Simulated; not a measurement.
**KH3: one candidate structure**

Where does KH3 go from the start given, Cu3Au (L1_2) type (Pm-3m, No. 221)?

Method: DFT PBE, scalar-relativistic, plane waves, PAW.

**1. The system as given**

It takes space group Pm-3m (No. 221, cubic). Conventional cell: a = 3.771 Å, b = 3.771 Å, c = 3.771 Å, α = 90.00°, β = 90.00°, γ = 90.00°. K (site symmetry m-3m) has 12 H at 2.67 Å as nearest neighbours. Around H (site symmetry 4/mmm) lie 4 K at 2.67 Å and 8 H at 2.67 Å.

As a file:

```cif
data_structure
_symmetry_space_group_name_H-M 'P 1'
_symmetry_Int_Tables_number 1
_cell_length_a 3.7706
_cell_length_b 3.7706
_cell_length_c 3.7706
_cell_angle_alpha 90.000
_cell_angle_beta 90.000
_cell_angle_gamma 90.000
_cell_volume 53.61
loop_
_atom_site_label
_atom_site_type_symbol
_atom_site_fract_x
_atom_site_fract_y
_atom_site_fract_z
_atom_site_occupancy
K1 K 0.00000 0.00000 0.00000 1
H1 H 0.00000 0.50000 0.50000 1
H2 H 0.50000 0.00000 0.50000 1
H3 H 0.50000 0.50000 0.00000 1
```

This is candidate A: Cu3Au (L1_2) type (Pm-3m, No. 221).

**2. A first look at the start (candidate A)**

input.yaml reads:

```yaml
crystal:
  lattice:
    - [3.7706461549, 0.0, 0.0]
    - [0.0, 3.7706461549, 0.0]
    - [0.0, 0.0, 3.7706461549]
  atoms:
    - { symbol: K, position: [0.0, 0.0, 0.0] }
    - { symbol: H, position: [0.0, 0.5, 0.5] }
    - { symbol: H, position: [0.5, 0.0, 0.5] }
    - { symbol: H, position: [0.5, 0.5, 0.0] }
basis:
  ecutwfc: 420
kpoints:
  mp_grid: { grid: [6, 6, 6] }
hamiltonian:
  xc: pbe
scf:
  occupations: { method: gaussian, width: 0.1 }
  lower_state_search: "off"
output:
  forces: true
  stress: true
  eigenvalues: true
```

Launch:

```console
dft run input.yaml --threads 1 --pin off --max-ram 2560MiB --backend cpu --events-out ev --progress --plain --runs-dir out
```

Log, cut to the lines that bear on the results:

```text
Warning: RAYON_NUM_THREADS=1 ignored (pool sized by the plan → 1); use --threads N
[...]
Pseudopotentials: kind: paw
Pseudopotential: K, paw, valence charge 9, recommended cutoff 420 eV (normal), K.paw
Pseudopotential: H, paw, valence charge 1, recommended cutoff 420 eV (normal), H.paw
Functional definition: PBE
[...]
Crystal: 4 atoms, lattice volume = 53.610 Å³
Basis set: ecut = 420 eV, 1021 PW (Γ), exchange–correlation on 54×54×54 points (8 copies of the dense FFT grid, shifted against one another)
Bands: 10, of which v1, the nominal top of the filled ones, is band 6 counted from 1 (5 counted from 0)
Symmetry: 48 space group operations
Space group: Pm-3m (ITA 221), of the structure as read, at distance tolerance 3.8e-5 Å
k-points: 20 of 216
[...]
SCF iter   1: F=—  HF=-1581.193741 eV  |F-HF|=—  |Δ(HF+E_count)|=         —  Δρ=1.01e-3  dr2=2.65e-4  ethr=1.77e-3  ⟨swp⟩=5.3  Hψ=1339  notcnv=0
[...]
SCF iter   6: F=-1581.195547 eV  HF=-1581.195547 eV  |F-HF|=5.72e-10  |Δ(HF+E_count)|=   3.03e-9  Δρ=1.41e-6  dr2=9.82e-10  ethr=4.46e-10  ⟨swp⟩=3.0  Hψ=693  notcnv=0
[...]
SCF converged after 6 iterations
Free energy (F): -1581.195547 eV
[...]
E sigma→0 (E₀):  -1581.190578 eV
Entropy (-TS):   -0.009937 eV (-2.484 meV/atom)
Fermi energy:    0.603108 eV
[...]
--- Forces (eV/Å), atoms counted from 1 ---
  atom   1  K     -0.00000000     0.00000000    -0.00000000
  atom   2  H      0.00000000    -0.00000000    -0.00000000
  atom   3  H     -0.00000000    -0.00000000    -0.00000000
  atom   4  H      0.00000000     0.00000000     0.00000000
[...]
--- Stress (GPa, compression-positive) ---
        0.795672       0.000000       0.000000
        0.000000       0.795672       0.000000
        0.000000      -0.000000       0.795672
  P = ⅓ Tr σ = 0.7957 GPa (7.957 kbar)
--- Band table (eV; the first three rows and the last of 20) ---
  k-point 0: bands = ["-27.5557", "-10.9598", "-10.9598", "-10.9598", "-3.3992", "1.5356", "1.5356", "10.0309", "10.0309", "10.5189"]
[...]
```

It took 0.92 s on 1 thread of Arm Neoverse V1, shared host; peak memory 0.26 GiB.

The probe gives pressure 0.8 GPa, largest force 0.00 eV/Å, gap on this mesh none (metal). The gap decides the next run's mesh: 12×12×12 points.

**3. Full relaxation (candidate A)**

Changes to input.yaml since step 2:

```diff
@@ -13,3 +13,3 @@
 kpoints:
-  mp_grid: { grid: [6, 6, 6] }
+  mp_grid: { grid: [12, 12, 12] }
 hamiltonian:
@@ -18,3 +18,2 @@
   occupations: { method: gaussian, width: 0.1 }
-  lower_state_search: "off"
 output:
@@ -23 +22,6 @@
   eigenvalues: true
+relax:
+  adjacent_minimum: "off"
+  f_tol: 0.01
+  max_steps: 80
+  cell: { stress_tol: 0.05 }
```

Launch:

```console
dft run input.yaml --threads 1 --pin off --max-ram 2560MiB --backend cpu --events-out ev --progress --plain --runs-dir out
```

Log, cut to the lines that bear on the results:

```text
Warning: RAYON_NUM_THREADS=1 ignored (pool sized by the plan → 1); use --threads N
[...]
[... 4 set-up lines as earlier in the session ...]
[...]
Crystal: 4 atoms, lattice volume = 53.610 Å³
Basis set: ecut = 420 eV, 1021 PW (Γ), exchange–correlation on 54×54×54 points (8 copies of the dense FFT grid, shifted against one another)
Bands: 10, of which v1, the nominal top of the filled ones, is band 6 counted from 1 (5 counted from 0)
[... 2 set-up lines as earlier in the session ...]
k-points: 84 of 1728
[...]
SCF iter   1: F=—  HF=-1581.216903 eV  |F-HF|=—  |Δ(HF+E_count)|=         —  Δρ=1.02e-3  dr2=2.77e-4  ethr=1.77e-3  ⟨swp⟩=5.2  Hψ=5703  notcnv=0
[...]
        0.000000       0.021215      -0.000000
       -0.000000      -0.000000       0.021215
  P = ⅓ Tr σ = 0.0212 GPa (0.212 kbar)
--- Band table (eV; the first three rows and the last of 84) ---
  k-point 0: bands = ["-27.7864", "-11.1980", "-11.1980", "-11.1980", "-3.4832", "1.3313", "1.3313", "9.7370", "9.7370", "10.1853"]
[...]
--- Relaxed structure (3 steps of the walk, 3 accepted, 1 SCFs on fresh bases) ---
  F+E_penalty+E_count = -1581.22238876 eV   max|allowed force component| = 1.209e-31 eV/Å   (the final SCF, on the basis selected at the relaxed cell)
  cell:  # Å, volume = 55.3772 Å³
    - [3.8116270172117375, 4.172848212839011e-34, -1.9259299443872356e-34]
    - [4.172848212839011e-34, 3.8116270172117375, -3.209883240645393e-35]
    - [-2.5679065925163143e-34, 0.0, 3.8116270172117375]
  atoms:
    - { symbol: K, position: [4.65544849639919e-35, -1.0641025134544534e-36, 6.384615080777807e-36] }
    - { symbol: H, position: [-1.1971153276446657e-35, 0.5, 0.5] }
    - { symbol: H, position: [0.5, 1.4897435188446347e-35, 0.5] }
    - { symbol: H, position: [0.5, 0.5, -4.256410053854779e-36] }
```

Wall time 12 s (1 thread of Arm Neoverse V1, shared host); peak memory 0.33 GiB.

Step by step:

```
step  energy from step 1 (eV/cell)  largest force component (eV/Å)  pressure (GPa)  volume (Å³)
   1                        0.0000                          0.0000            0.65        53.61
   2                       -0.0025                          0.0000            0.15        54.95
   3                       -0.0024                          0.0000            0.01        55.38
   4                       -0.0036                          0.0000            0.02        55.38
```

Step 1 is the start. Step 4 repeats the geometry before it on a plane-wave basis chosen anew for that cell, so its energy need not be comparable with the rows above.

|  | before | after | change |
| --- | --- | --- | --- |
| a (Å) | 3.771 | 3.812 | +1.1 % |
| b (Å) | 3.771 | 3.812 | +1.1 % |
| c (Å) | 3.771 | 3.812 | +1.1 % |
| volume (Å³/atom) | 13.40 | 13.84 | +3.3 % |
| shortest distance (Å) | 2.666 | 2.695 | +1.1 % |
| space group (0.01 Å) | Pm-3m | Pm-3m | same |

The run keeps the 48 symmetry operations of the start, so it could not have lowered the symmetry.

**4. Changed: mp_grid.grid [10, 10, 10], lower_state_search light**

input.yaml reads:

```yaml
crystal:
  lattice:
    - [3.8116270172, 0.0, 0.0]
    - [0.0, 3.8116270172, 0.0]
    - [0.0, 0.0, 3.8116270172]
  atoms:
    - { symbol: K, position: [0.0, 0.0, 0.0] }
    - { symbol: H, position: [0.0, 0.5, 0.5] }
    - { symbol: H, position: [0.5, 0.0, 0.5] }
    - { symbol: H, position: [0.5, 0.5, 0.0] }
basis:
  ecutwfc: 420
kpoints:
  mp_grid: { grid: [10, 10, 10] }
hamiltonian:
  xc: pbe
scf:
  occupations: { method: gaussian, width: 0.1 }
  lower_state_search: light
output:
  forces: true
  eigenvalues: true
  stress: true
```

Launch:

```console
dft run input.yaml --threads 1 --pin off --max-ram 2560MiB --backend cpu --events-out ev --progress --plain --runs-dir out
```

Log, cut to the lines that bear on the results:

```text
Warning: RAYON_NUM_THREADS=1 ignored (pool sized by the plan → 1); use --threads N
[...]
[... 4 set-up lines as earlier in the session ...]
[...]
Crystal: 4 atoms, lattice volume = 55.377 Å³
Basis set: ecut = 420 eV, 1045 PW (Γ), exchange–correlation on 54×54×54 points (8 copies of the dense FFT grid, shifted against one another)
Bands: 10, of which v1, the nominal top of the filled ones, is band 6 counted from 1 (5 counted from 0)
[... 2 set-up lines as earlier in the session ...]
k-points: 56 of 1000
[...]
SCF iter   1: F=—  HF=-1581.214704 eV  |F-HF|=—  |Δ(HF+E_count)|=         —  Δρ=8.92e-4  dr2=2.58e-4  ethr=1.77e-3  ⟨swp⟩=5.3  Hψ=3784  notcnv=0
[...]
SCF iter   6: F=-1581.216512 eV  HF=-1581.216512 eV  |F-HF|=1.34e-8  |Δ(HF+E_count)|=   9.89e-8  Δρ=6.86e-6  dr2=1.97e-8  ethr=8.33e-10  ⟨swp⟩=5.2  Hψ=2479  notcnv=0
[...]
SCF converged after 6 iterations
Free energy (F): -1581.216512 eV
[...]
E sigma→0 (E₀):  -1581.209544 eV
Entropy (-TS):   -0.013935 eV (-3.484 meV/atom)
Fermi energy:    0.429030 eV
[...]
--- Forces (eV/Å), atoms counted from 1 ---
  atom   1  K     -0.00000000     0.00000000     0.00000000
  atom   2  H      0.00000000    -0.00000000    -0.00000000
  atom   3  H     -0.00000000    -0.00000000    -0.00000000
  atom   4  H     -0.00000000    -0.00000000     0.00000000
[...]
--- Stress (GPa, compression-positive) ---
       -0.002675       0.000000       0.000000
        0.000000      -0.002675       0.000000
        0.000000       0.000000      -0.002675
  P = ⅓ Tr σ = -0.0027 GPa (-0.027 kbar)
--- Band table (eV; the first three rows and the last of 56) ---
  k-point 0: bands = ["-27.7899", "-11.2011", "-11.2011", "-11.2011", "-3.4824", "1.3323", "1.3323", "9.7363", "9.7363", "10.1858"]
[...]
```

Run time: 2.1 s. Hardware: 1 thread of Arm Neoverse V1, shared host; peak memory 0.29 GiB.

```csv
run,ending,energy change,pressure (GPa),gap (eV),force (eV/Å),cycles,time
step 3,converged,0,0.0,0.00,0.00,-,12 s
variant,converged,+1.5 meV/atom,0.0,0.00,0.00,6,2.1 s
```


**5. Stability test: the unmoved cell on a coarse mesh (candidate A)**

input.yaml reads:

```yaml
crystal:
  lattice:
    - [0.0, 3.8116270172, 0.0]
    - [0.0, 0.0, 3.8116270172]
    - [7.6232540344, 0.0, 0.0]
  atoms:
    - { symbol: K, position: [0.0, 0.0, 0.0] }
    - { symbol: K, position: [0.0, 0.0, 0.5] }
    - { symbol: H, position: [0.5, 0.5, 0.5] }
    - { symbol: H, position: [0.5, 0.5, 0.0] }
    - { symbol: H, position: [0.0, 0.5, 0.25] }
    - { symbol: H, position: [0.0, 0.5, 0.75] }
    - { symbol: H, position: [0.5, 0.0, 0.25] }
    - { symbol: H, position: [0.5, 0.0, 0.75] }
basis:
  ecutwfc: 420
kpoints:
  mp_grid: { grid: [6, 6, 4] }
hamiltonian:
  xc: pbe
scf:
  occupations: { method: gaussian, width: 0.1 }
output:
  forces: true
  stress: true
  eigenvalues: true
```

Launch:

```console
dft run input.yaml --threads 1 --pin off --max-ram 2560MiB --backend cpu --events-out ev --progress --plain --runs-dir out
```

Log, cut to the lines that bear on the results:

```text
[...]
SCF converged after 7 iterations
Free energy (F): -3162.414950 eV
[...]
E sigma→0 (E₀):  -3162.403708 eV
Entropy (-TS):   -0.022485 eV (-2.811 meV/atom)
Fermi energy:    0.409891 eV
[...]
--- Forces (eV/Å), atoms counted from 1 ---
  atom   1  K      0.00000000     0.00000000     0.00000000
  atom   2  K      0.00000000     0.00000000     0.00000000
  atom   3  H      0.00000000     0.00000000    -0.00000000
  atom   4  H      0.00000000     0.00000000    -0.00000000
  atom   5  H      0.00000000     0.00000000     0.00000000
  atom   6  H      0.00000000     0.00000000     0.00000000
  atom   7  H      0.00000000     0.00000000     0.00000000
  atom   8  H      0.00000000     0.00000000     0.00000000
[...]
--- Stress (GPa, compression-positive) ---
       -0.333392      -0.000000       0.000000
       -0.000000       0.325266      -0.000000
        0.000000       0.000000       0.325266
  P = ⅓ Tr σ = 0.1057 GPa (1.057 kbar)
--- Band table (eV; the first three rows and the last of 30) ---
  k-point 0: bands = ["-27.7825", "-27.7595", "-11.5643", "-11.1965", "-11.1934", "-11.1934", "-11.1635", "-11.1635", "-3.4831", "-1.4934", "-0.9028", "1.3311", "1.3313", "1.9632", "7.3035", "8.3361", "8.3361", "9.7365", "9.7376", "10.0744"]
[...]
```

Run time: 3.5 s. Hardware: 1 thread of Arm Neoverse V1, shared host; peak memory 0.34 GiB.

The cell is 2 times the relaxed one, so that distortions of longer period can show.

[end of part 1 of 2]
